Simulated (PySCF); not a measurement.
# B2H6O2Si: NMR shifts at several levels of theory

Aim: compute the NMR shifts of B2H6O2Si (`BOBO[SiH3]`) at several levels, and see how far they spread and what each costs.

Computed with PySCF 2.14.0, with density-fitted response routines of our own, on a single molecule in the gas phase. Atoms are numbered from 0 throughout.

## Step 1: The starting structure

11 atoms, charge 0, multiplicity 1; geometry from: PBE0-D3(BJ)/def2-SVP.

Bonds of the start (Å): B0–O1 1.33, O1–B2 1.35, B2–O3 1.35, O3–Si4 1.68, B0–H5 1.21, B0–H6 1.21, B2–H7 1.21, Si4–H8 1.49, Si4–H9 1.49, Si4–H10 1.49.

## Step 2: NMR shieldings: HF/pcSseg-2

What the job is given:

```
{"job": {"kind": "nmr", "xc": "HF", "basis": "pcSseg-2", "pop": false}, "charge": 0, "multiplicity": 1}
B      2.416348     1.100884     0.570371
O      1.399995     0.495918    -0.045323
B      0.394740    -0.140895    -0.683346
O     -0.897551     0.081846    -0.350540
Si    -1.719806     1.049753     0.743565
H      2.913652     0.578107     1.544178
H      2.808857     2.162899     0.139328
H      0.660848    -0.921161    -1.564161
H     -0.810581     1.511790     1.833448
H     -2.825613     0.235603     1.315748
H     -2.273375     2.225848     0.015955
```

Method: GIAO HF/pcSseg-2 NMR shielding, non-relativistic, gas phase.

Launch:

```
$ OMP_NUM_THREADS=1 python probes_run.py task.json out
```

This one command runs all jobs of the session in turn.

Standard output:

```text
final grid: 88992 points
cycle   1  E = -491.6697923665  dE =  4.544e-01  |g| = 6.936e-01  |ddm| = 2.281e+00
cycle   2  E = -491.7574011764  dE = -8.761e-02  |g| = 3.958e-01  |ddm| = 5.259e-01
cycle   3  E = -491.7838985030  dE = -2.650e-02  |g| = 6.676e-02  |ddm| = 2.226e-01
cycle   4  E = -491.7853800117  dE = -1.482e-03  |g| = 1.004e-02  |ddm| = 1.253e-01
cycle   5  E = -491.7854169612  dE = -3.695e-05  |g| = 3.302e-03  |ddm| = 1.759e-02
cycle   6  E = -491.7854198445  dE = -2.883e-06  |g| = 1.210e-03  |ddm| = 4.499e-03
cycle   7  E = -491.7854202641  dE = -4.197e-07  |g| = 3.031e-04  |ddm| = 1.631e-03
cycle   8  E = -491.7854203008  dE = -3.667e-08  |g| = 6.269e-05  |ddm| = 5.651e-04
cycle   9  E = -491.7854203033  dE = -2.556e-09  |g| = 1.500e-05  |ddm| = 1.021e-04
cycle  10  E = -491.7854203035  dE = -1.556e-10  |g| = 3.856e-06  |ddm| = 2.609e-05
converged SCF energy = -491.7854203035

GIAO shielding tensors (ppm)
atom      isotropic    diamagn.    paramagn.     s11        s22        s33       span
  0 B       72.026     191.340    -119.314     29.100     73.531    113.446     84.345
  1 O      108.074     423.463    -315.389     18.098     84.895    221.230    203.132
  2 B       91.983     191.031     -99.048     78.055     93.748    104.146     26.092
  3 O      245.875     397.373    -151.497    158.222    250.152    329.252    171.031
  4 Si     431.059     874.037    -442.979    399.558    414.430    479.189     79.631
  5 H       26.714      29.529      -2.815     25.682     26.445     28.015      2.333
  6 H       26.728      28.344      -1.616     25.668     26.436     28.080      2.413
  7 H       27.485      27.910      -0.425     24.193     26.910     31.352      7.158
  8 H       27.074      30.505      -3.431     23.799     26.556     30.866      7.066
  9 H       27.193      28.934      -1.741     24.295     25.382     31.901      7.607
 10 H       27.199      28.746      -1.548     24.328     25.320     31.947      7.619
```

Wall time 12 s (1 thread of Arm Neoverse V2, shared host); peak memory 1 GiB.

The references, computed at this level on geometries of the same kind, shield at (ppm): 1H TMS 31.68, 29Si TMS 383.0, 17O H2O 326.3, 11B BF3·OEt2 114.5. Their shielding less the atom's gives the shift. The references are single molecules in the gas phase, so shifts against H2O, NH3, PH3, H3PO4 or CFCl3 are not on the usual liquid scales and can be off by tens of ppm. Atoms listed in one row are averaged.

| atoms | environment | σ (ppm) | δ (ppm) |
| --- | --- | --- | --- |
| H5, H6 | hydrogen on a boron bonded to O | 26.72 | 4.96 |
| H8, H9, H10 | hydrogen on a silicon bonded to O | 27.15 | 4.53 |
| H7 | hydrogen on a boron bonded to 2 O | 27.49 | 4.20 |
| B0 | boron bonded to O, 2 H | 72.0 | 42.5 |
| B2 | boron bonded to 2 O, H | 92.0 | 22.5 |
| O1 | oxygen bonded to 2 B | 108.1 | 218.3 |
| O3 | oxygen bonded to B, Si | 245.9 | 80.5 |
| Si4 | silicon bonded to O, 3 H | 431.1 | -48.1 |

## Step 3: Shielding tensors: LDA/pcSseg-2

The job, as its differences from that of step 2:

```diff
@@ -1,2 +1,2 @@
-{"job": {"kind": "nmr", "xc": "HF", "basis": "pcSseg-2", "pop": false}, "charge": 0, "multiplicity": 1}
+{"job": {"kind": "nmr", "xc": "LDA", "basis": "pcSseg-2", "pop": false}, "charge": 0, "multiplicity": 1}
 B      2.416348     1.100884     0.570371
```

Method: GIAO LDA/pcSseg-2 NMR shielding, non-relativistic, gas phase.

Standard output:

```text
coarse grid: 9688 points
cycle   1  E = -490.4816120985  dE =  3.734e-01  |g| = 1.035e+00  |ddm| = 2.873e+00
cycle   2  E = -489.4571451921  dE =  1.024e+00  |g| = 2.463e+00  |ddm| = 2.168e+00
cycle   3  E = -490.6553079977  dE = -1.198e+00  |g| = 1.958e-01  |ddm| = 1.874e+00
cycle   4  E = -490.6637631904  dE = -8.455e-03  |g| = 9.337e-02  |ddm| = 2.659e-01
cycle   5  E = -490.6661620348  dE = -2.399e-03  |g| = 2.315e-02  |ddm| = 1.076e-01
cycle   6  E = -490.6662471044  dE = -8.507e-05  |g| = 1.336e-02  |ddm| = 2.247e-02
cycle   7  E = -490.6662762415  dE = -2.914e-05  |g| = 3.396e-03  |ddm| = 6.810e-03
cycle   8  E = -490.6662784550  dE = -2.213e-06  |g| = 7.435e-04  |ddm| = 2.635e-03
final grid: 88992 points
cycle   9  E = -490.6626072316  dE = -1.010e-04  |g| = 4.742e-03  |ddm| = 5.576e-02
cycle  10  E = -490.6625943323  dE =  1.290e-05  |g| = 9.755e-03  |ddm| = 6.493e-03
cycle  11  E = -490.6626106831  dE = -1.635e-05  |g| = 9.915e-04  |ddm| = 4.466e-03
cycle  12  E = -490.6626108095  dE = -1.264e-07  |g| = 5.898e-04  |ddm| = 8.143e-04
cycle  13  E = -490.6626108685  dE = -5.896e-08  |g| = 1.185e-04  |ddm| = 2.999e-04
cycle  14  E = -490.6626108717  dE = -3.254e-09  |g| = 2.978e-05  |ddm| = 1.258e-04
cycle  15  E = -490.6626108719  dE = -2.013e-10  |g| = 5.668e-06  |ddm| = 2.684e-05
converged SCF energy = -490.6626108719

GIAO shielding tensors (ppm)
atom      isotropic    diamagn.    paramagn.     s11        s22        s33       span
  0 B       42.492     194.925    -152.433    -18.582     46.264     99.796    118.378
  1 O       -0.806     409.157    -409.963   -129.957    -14.585    142.123    272.080
  2 B       70.391     195.180    -124.788     51.137     70.061     89.976     38.839
  3 O      205.177     394.583    -189.406    115.363    177.786    322.383    207.020
  4 Si     346.675     878.851    -532.175    292.035    317.281    430.710    138.675
  5 H       24.970      29.392      -4.423     24.436     25.040     25.434      0.998
  6 H       24.978      28.696      -3.719     24.441     25.021     25.471      1.030
  7 H       25.879      28.714      -2.835     23.155     25.501     28.980      5.826
  8 H       25.106      28.968      -3.862     21.925     24.421     28.973      7.049
  9 H       25.424      27.891      -2.468     22.615     23.853     29.803      7.188
 10 H       25.399      27.715      -2.316     22.579     23.656     29.962      7.383
```

Wall time 25 s (1 thread of Arm Neoverse V2, shared host); peak memory 0.88 GiB.

This run: δ B0 48.5, B2 20.6, O1 335.2, O3 129.2, H5 5.80, H8 5.46 ppm (means over like atoms).

## Step 4: Shielding tensors: PBE/pcSseg-2

The job, as its differences from that of step 3:

```diff
@@ -1,2 +1,2 @@
-{"job": {"kind": "nmr", "xc": "LDA", "basis": "pcSseg-2", "pop": false}, "charge": 0, "multiplicity": 1}
+{"job": {"kind": "nmr", "xc": "PBE", "basis": "pcSseg-2", "pop": false}, "charge": 0, "multiplicity": 1}
 B      2.416348     1.100884     0.570371
```

Method: GIAO PBE/pcSseg-2 NMR shielding, non-relativistic, gas phase.

Standard output:

```text
coarse grid: 9688 points
cycle   1  E = -492.8993499331  dE =  3.767e-01  |g| = 1.029e+00  |ddm| = 2.320e+00
cycle   2  E = -491.9515697311  dE =  9.478e-01  |g| = 2.378e+00  |ddm| = 2.148e+00
cycle   3  E = -493.0716163328  dE = -1.120e+00  |g| = 1.922e-01  |ddm| = 1.858e+00
cycle   4  E = -493.0800590152  dE = -8.443e-03  |g| = 8.740e-02  |ddm| = 2.442e-01
cycle   5  E = -493.0821487172  dE = -2.090e-03  |g| = 1.917e-02  |ddm| = 9.907e-02
cycle   6  E = -493.0822229874  dE = -7.427e-05  |g| = 7.736e-03  |ddm| = 1.994e-02
cycle   7  E = -493.0822320129  dE = -9.025e-06  |g| = 3.470e-03  |ddm| = 5.188e-03
cycle   8  E = -493.0822341136  dE = -2.101e-06  |g| = 7.263e-04  |ddm| = 1.937e-03
final grid: 88992 points
cycle   9  E = -493.0883578520  dE = -1.237e-04  |g| = 9.596e-03  |ddm| = 7.046e-02
cycle  10  E = -493.0883094701  dE =  4.838e-05  |g| = 1.927e-02  |ddm| = 1.573e-02
cycle  11  E = -493.0883737647  dE = -6.429e-05  |g| = 1.636e-03  |ddm| = 9.622e-03
cycle  12  E = -493.0883744774  dE = -7.127e-07  |g| = 2.793e-04  |ddm| = 2.353e-03
cycle  13  E = -493.0883744932  dE = -1.589e-08  |g| = 1.477e-04  |ddm| = 3.595e-04
cycle  14  E = -493.0883744968  dE = -3.550e-09  |g| = 6.441e-05  |ddm| = 1.088e-04
cycle  15  E = -493.0883744975  dE = -7.316e-10  |g| = 1.484e-05  |ddm| = 3.865e-05
converged SCF energy = -493.0883744975

GIAO shielding tensors (ppm)
atom      isotropic    diamagn.    paramagn.     s11        s22        s33       span
  0 B       49.511     194.648    -145.137     -2.779     50.861    100.453    103.232
  1 O       17.277     405.322    -388.045    -97.783     -0.873    150.486    248.269
  2 B       73.895     195.369    -121.474     56.350     74.297     91.038     34.688
  3 O      207.859     394.880    -187.020    121.035    186.969    315.574    194.538
  4 Si     369.807     878.257    -508.450    321.974    344.211    443.238    121.264
  5 H       25.582      29.616      -4.033     25.072     25.584     26.092      1.020
  6 H       25.589      28.778      -3.189     25.061     25.566     26.140      1.079
  7 H       26.415      28.847      -2.432     23.684     26.040     29.521      5.837
  8 H       25.775      29.705      -3.930     22.612     25.125     29.588      6.976
  9 H       26.084      28.485      -2.401     23.277     24.502     30.474      7.198
 10 H       26.048      28.296      -2.248     23.241     24.310     30.595      7.354
```

It took 29 s on 1 thread of Arm Neoverse V2, shared host; peak memory 0.82 GiB.

This run: δ B0 43.2, B2 18.8, O1 310.6, O3 120.0, H5 5.59, H8 5.21 ppm (means over like atoms).

## Step 5: NMR shieldings: BLYP/pcSseg-2

The job, as its differences from that of step 4:

```diff
@@ -1,2 +1,2 @@
-{"job": {"kind": "nmr", "xc": "PBE", "basis": "pcSseg-2", "pop": false}, "charge": 0, "multiplicity": 1}
+{"job": {"kind": "nmr", "xc": "BLYP", "basis": "pcSseg-2", "pop": false}, "charge": 0, "multiplicity": 1}
 B      2.416348     1.100884     0.570371
```

With the program's defaults for keys left out, this is: GIAO BLYP/pcSseg-2 NMR shielding, non-relativistic, gas phase.

Standard output:

```text
coarse grid: 9688 points
cycle   1  E = -493.2218981216  dE =  3.915e-01  |g| = 1.136e+00  |ddm| = 2.288e+00
cycle   2  E = -492.0182705582  dE =  1.204e+00  |g| = 2.655e+00  |ddm| = 2.513e+00
cycle   3  E = -493.4252263775  dE = -1.407e+00  |g| = 2.233e-01  |ddm| = 2.235e+00
cycle   4  E = -493.4365430652  dE = -1.132e-02  |g| = 1.039e-01  |ddm| = 2.879e-01
cycle   5  E = -493.4394977481  dE = -2.955e-03  |g| = 2.232e-02  |ddm| = 1.184e-01
cycle   6  E = -493.4396084841  dE = -1.107e-04  |g| = 7.276e-03  |ddm| = 2.460e-02
cycle   7  E = -493.4396159416  dE = -7.457e-06  |g| = 3.925e-03  |ddm| = 5.732e-03
cycle   8  E = -493.4396184646  dE = -2.523e-06  |g| = 9.672e-04  |ddm| = 2.009e-03
final grid: 88992 points
cycle   9  E = -493.4472049117  dE = -1.151e-04  |g| = 3.351e-03  |ddm| = 6.125e-02
cycle  10  E = -493.4472003925  dE =  4.519e-06  |g| = 6.071e-03  |ddm| = 5.351e-03
cycle  11  E = -493.4472066615  dE = -6.269e-06  |g| = 1.395e-03  |ddm| = 3.116e-03
cycle  12  E = -493.4472070062  dE = -3.447e-07  |g| = 2.589e-04  |ddm| = 1.043e-03
cycle  13  E = -493.4472070179  dE = -1.175e-08  |g| = 1.579e-04  |ddm| = 3.154e-04
cycle  14  E = -493.4472070220  dE = -4.055e-09  |g| = 3.452e-05  |ddm| = 8.526e-05
cycle  15  E = -493.4472070222  dE = -2.153e-10  |g| = 8.806e-06  |ddm| = 2.775e-05
converged SCF energy = -493.4472070222

GIAO shielding tensors (ppm)
atom      isotropic    diamagn.    paramagn.     s11        s22        s33       span
  0 B       48.813     192.358    -143.545     -1.665     49.755     98.348    100.012
  1 O       18.503     403.246    -384.743    -94.822     -0.726    151.056    245.877
  2 B       72.454     193.118    -120.663     55.046     73.084     89.232     34.186
  3 O      204.276     395.193    -190.917    117.894    184.667    310.268    192.374
  4 Si     363.405     877.457    -514.052    317.703    339.385    433.127    115.423
  5 H       25.903      29.701      -3.798     25.365     25.842     26.501      1.136
  6 H       25.909      29.029      -3.120     25.349     25.825     26.554      1.205
  7 H       26.703      29.247      -2.545     23.954     26.392     29.762      5.807
  8 H       26.088      29.646      -3.558     22.947     25.466     29.852      6.905
  9 H       26.394      28.598      -2.205     23.605     24.815     30.761      7.156
 10 H       26.358      28.422      -2.064     23.576     24.630     30.870      7.294
```

Run time: 30 s. Hardware: 1 thread of Arm Neoverse V2, shared host; peak memory 0.82 GiB.

This run: δ B0 42.3, B2 18.7, O1 306.7, O3 120.9, H5 5.47, H8 5.10 ppm (means over like atoms).

## Step 6: NMR shieldings: BP86/pcSseg-2

The job, as its differences from that of step 5:

```diff
@@ -1,2 +1,2 @@
-{"job": {"kind": "nmr", "xc": "BLYP", "basis": "pcSseg-2", "pop": false}, "charge": 0, "multiplicity": 1}
+{"job": {"kind": "nmr", "xc": "BP86", "basis": "pcSseg-2", "pop": false}, "charge": 0, "multiplicity": 1}
 B      2.416348     1.100884     0.570371
```

With the program's defaults for keys left out, this is: GIAO BP86/pcSseg-2 NMR shielding, non-relativistic, gas phase.

Standard output:

```text
coarse grid: 9688 points
cycle   1  E = -493.3200576428  dE =  3.804e-01  |g| = 1.049e+00  |ddm| = 2.287e+00
cycle   2  E = -492.3640093175  dE =  9.560e-01  |g| = 2.397e+00  |ddm| = 2.041e+00
cycle   3  E = -493.4975173374  dE = -1.134e+00  |g| = 1.934e-01  |ddm| = 1.758e+00
cycle   4  E = -493.5061618604  dE = -8.645e-03  |g| = 8.726e-02  |ddm| = 2.432e-01
cycle   5  E = -493.5082403302  dE = -2.078e-03  |g| = 1.879e-02  |ddm| = 9.763e-02
cycle   6  E = -493.5083128061  dE = -7.248e-05  |g| = 6.836e-03  |ddm| = 1.946e-02
cycle   7  E = -493.5083195910  dE = -6.785e-06  |g| = 3.504e-03  |ddm| = 5.092e-03
cycle   8  E = -493.5083216373  dE = -2.046e-06  |g| = 8.390e-04  |ddm| = 1.823e-03
final grid: 88992 points
cycle   9  E = -493.5166201623  dE = -1.166e-04  |g| = 4.834e-03  |ddm| = 6.203e-02
cycle  10  E = -493.5166112955  dE =  8.867e-06  |g| = 8.623e-03  |ddm| = 9.205e-03
cycle  11  E = -493.5166243808  dE = -1.309e-05  |g| = 1.374e-03  |ddm| = 4.839e-03
cycle  12  E = -493.5166247514  dE = -3.706e-07  |g| = 4.340e-04  |ddm| = 1.593e-03
cycle  13  E = -493.5166247803  dE = -2.887e-08  |g| = 2.296e-04  |ddm| = 3.545e-04
cycle  14  E = -493.5166247898  dE = -9.578e-09  |g| = 4.140e-05  |ddm| = 1.353e-04
cycle  15  E = -493.5166247902  dE = -3.198e-10  |g| = 8.811e-06  |ddm| = 3.564e-05
converged SCF energy = -493.5166247902

GIAO shielding tensors (ppm)
atom      isotropic    diamagn.    paramagn.     s11        s22        s33       span
  0 B       50.842     194.434    -143.592     -0.221     52.104    100.642    100.863
  1 O       21.445     405.232    -383.787    -90.144      2.118    152.362    242.507
  2 B       74.687     194.980    -120.293     57.493     75.295     91.272     33.778
  3 O      208.750     394.759    -186.009    121.901    189.169    315.179    193.279
  4 Si     368.746     878.263    -509.517    321.925    343.957    440.357    118.433
  5 H       25.677      29.665      -3.988     25.154     25.657     26.220      1.065
  6 H       25.685      28.801      -3.116     25.144     25.641     26.269      1.125
  7 H       26.492      28.812      -2.320     23.751     26.113     29.611      5.859
  8 H       25.851      29.738      -3.888     22.672     25.215     29.665      6.994
  9 H       26.160      28.525      -2.365     23.351     24.573     30.556      7.205
 10 H       26.124      28.341      -2.218     23.316     24.386     30.669      7.352
```

It took 31 s on 1 thread of Arm Neoverse V2, shared host; peak memory 0.82 GiB.

In short: δ B0 42.5, B2 18.7, O1 304.6, O3 117.3, H5 5.55, H8 5.19 ppm (means over like atoms).

## Step 7: NMR shieldings: OPBE/pcSseg-2

The job, as its differences from that of step 6:

```diff
@@ -1,2 +1,2 @@
-{"job": {"kind": "nmr", "xc": "BP86", "basis": "pcSseg-2", "pop": false}, "charge": 0, "multiplicity": 1}
+{"job": {"kind": "nmr", "xc": "OPBE", "basis": "pcSseg-2", "pop": false}, "charge": 0, "multiplicity": 1}
 B      2.416348     1.100884     0.570371
```

With the program's defaults for keys left out, this is: GIAO OPBE/pcSseg-2 NMR shielding, non-relativistic, gas phase.

Standard output:

```text
coarse grid: 9688 points
cycle   1  E = -493.1485113957  dE =  3.461e-01  |g| = 9.314e-01  |ddm| = 2.312e+00
cycle   2  E = -492.4706095205  dE =  6.779e-01  |g| = 2.028e+00  |ddm| = 1.911e+00
cycle   3  E = -493.2983003853  dE = -8.277e-01  |g| = 1.532e-01  |ddm| = 1.590e+00
cycle   4  E = -493.3038297552  dE = -5.529e-03  |g| = 7.065e-02  |ddm| = 1.946e-01
cycle   5  E = -493.3051850411  dE = -1.355e-03  |g| = 1.422e-02  |ddm| = 7.791e-02
cycle   6  E = -493.3052276145  dE = -4.257e-05  |g| = 4.702e-03  |ddm| = 1.532e-02
cycle   7  E = -493.3052310323  dE = -3.418e-06  |g| = 2.574e-03  |ddm| = 4.328e-03
final grid: 88992 points
cycle   8  E = -493.3148451822  dE = -2.347e-04  |g| = 2.742e-02  |ddm| = 9.178e-02
cycle   9  E = -493.3144616882  dE =  3.835e-04  |g| = 5.366e-02  |ddm| = 4.027e-02
cycle  10  E = -493.3149728679  dE = -5.112e-04  |g| = 4.347e-03  |ddm| = 2.538e-02
cycle  11  E = -493.3149767880  dE = -3.920e-06  |g| = 1.849e-03  |ddm| = 5.221e-03
cycle  12  E = -493.3149773710  dE = -5.830e-07  |g| = 5.589e-04  |ddm| = 1.033e-03
cycle  13  E = -493.3149774352  dE = -6.422e-08  |g| = 1.022e-04  |ddm| = 4.957e-04
cycle  14  E = -493.3149774371  dE = -1.859e-09  |g| = 3.255e-05  |ddm| = 1.093e-04
cycle  15  E = -493.3149774374  dE = -2.988e-10  |g| = 4.729e-06  |ddm| = 3.858e-05
converged SCF energy = -493.3149774374

GIAO shielding tensors (ppm)
atom      isotropic    diamagn.    paramagn.     s11        s22        s33       span
  0 B       57.044     196.830    -139.787      9.432     57.484    104.215     94.783
  1 O       40.816     410.306    -369.490    -61.863     21.221    163.090    224.953
  2 B       79.595     198.278    -118.683     63.554     80.588     94.644     31.090
  3 O      218.561     395.277    -176.717    134.154    202.641    318.887    184.733
  4 Si     395.054     879.062    -484.008    351.246    370.116    463.801    112.555
  5 H       25.658      29.751      -4.093     25.151     25.628     26.194      1.042
  6 H       25.663      28.574      -2.911     25.141     25.610     26.238      1.097
  7 H       26.483      28.520      -2.037     23.745     26.001     29.703      5.958
  8 H       25.934      30.486      -4.552     22.770     25.301     29.733      6.963
  9 H       26.211      28.814      -2.603     23.397     24.620     30.618      7.222
 10 H       26.168      28.597      -2.429     23.370     24.425     30.708      7.338
```

It took 31 s on 1 thread of Arm Neoverse V2, shared host; peak memory 0.82 GiB.

Key values: δ B0 40.7, B2 18.1, O1 288.4, O3 110.6, H5 5.54, H8 5.09 ppm (means over like atoms).

## Step 8: NMR shieldings: KT2/pcSseg-2

The job, as its differences from that of step 7:

```diff
@@ -1,2 +1,2 @@
-{"job": {"kind": "nmr", "xc": "OPBE", "basis": "pcSseg-2", "pop": false}, "charge": 0, "multiplicity": 1}
+{"job": {"kind": "nmr", "xc": "KT2", "basis": "pcSseg-2", "pop": false}, "charge": 0, "multiplicity": 1}
 B      2.416348     1.100884     0.570371
```

Level: GIAO KT2/pcSseg-2 NMR shielding, non-relativistic, gas phase.

Standard output:

```text
coarse grid: 9688 points
cycle   1  E = -498.9391777292  dE =  4.266e-01  |g| = 1.087e+00  |ddm| = 3.082e+00
cycle   2  E = -497.8771163795  dE =  1.062e+00  |g| = 2.461e+00  |ddm| = 2.260e+00
cycle   3  E = -499.1396186564  dE = -1.263e+00  |g| = 1.827e-01  |ddm| = 1.973e+00
cycle   4  E = -499.1474793940  dE = -7.861e-03  |g| = 9.595e-02  |ddm| = 2.704e-01
cycle   5  E = -499.1500498275  dE = -2.570e-03  |g| = 1.965e-02  |ddm| = 1.117e-01
cycle   6  E = -499.1501114726  dE = -6.165e-05  |g| = 1.147e-02  |ddm| = 2.033e-02
cycle   7  E = -499.1501326421  dE = -2.117e-05  |g| = 3.834e-03  |ddm| = 6.686e-03
cycle   8  E = -499.1501353641  dE = -2.722e-06  |g| = 8.312e-04  |ddm| = 2.635e-03
final grid: 88992 points
cycle   9  E = -499.1852240414  dE = -3.223e-04  |g| = 1.070e-02  |ddm| = 3.433e-01
cycle  10  E = -499.1852168206  dE =  7.221e-06  |g| = 1.022e-02  |ddm| = 1.192e-02
cycle  11  E = -499.1852276449  dE = -1.082e-05  |g| = 5.716e-03  |ddm| = 8.702e-03
cycle  12  E = -499.1852334833  dE = -5.838e-06  |g| = 7.583e-04  |ddm| = 3.003e-03
cycle  13  E = -499.1852336155  dE = -1.321e-07  |g| = 2.838e-04  |ddm| = 8.037e-04
cycle  14  E = -499.1852336285  dE = -1.306e-08  |g| = 9.749e-05  |ddm| = 1.787e-04
cycle  15  E = -499.1852336305  dE = -2.005e-09  |g| = 1.163e-05  |ddm| = 7.624e-05
cycle  16  E = -499.1852336306  dE = -3.354e-11  |g| = 3.184e-06  |ddm| = 1.689e-05
converged SCF energy = -499.1852336306

GIAO shielding tensors (ppm)
atom      isotropic    diamagn.    paramagn.     s11        s22        s33       span
  0 B       57.911     195.555    -137.644      9.697     61.232    102.804     93.106
  1 O       29.964     396.280    -366.316    -75.955      7.583    158.262    234.217
  2 B       81.118     196.425    -115.307     65.669     83.068     94.618     28.949
  3 O      213.491     395.013    -181.522    128.835    199.094    312.544    183.709
  4 Si     394.876     880.580    -485.704    346.961    370.814    466.853    119.892
  5 H       25.761      29.178      -3.417     25.047     25.805     26.430      1.382
  6 H       25.770      27.874      -2.105     25.034     25.803     26.471      1.437
  7 H       26.523      27.519      -0.997     23.637     26.114     29.817      6.180
  8 H       25.815      29.747      -3.933     22.650     25.147     29.646      6.995
  9 H       26.145      28.398      -2.253     23.330     24.535     30.570      7.240
 10 H       26.112      28.210      -2.099     23.268     24.364     30.703      7.435
```

Run time: 31 s. Hardware: 1 thread of Arm Neoverse V2, shared host; peak memory 0.82 GiB.

Key values: δ B0 40.4, B2 17.2, O1 294.4, O3 110.9, H5 5.41, H8 5.15 ppm (means over like atoms).

[end of part 1 of 2]
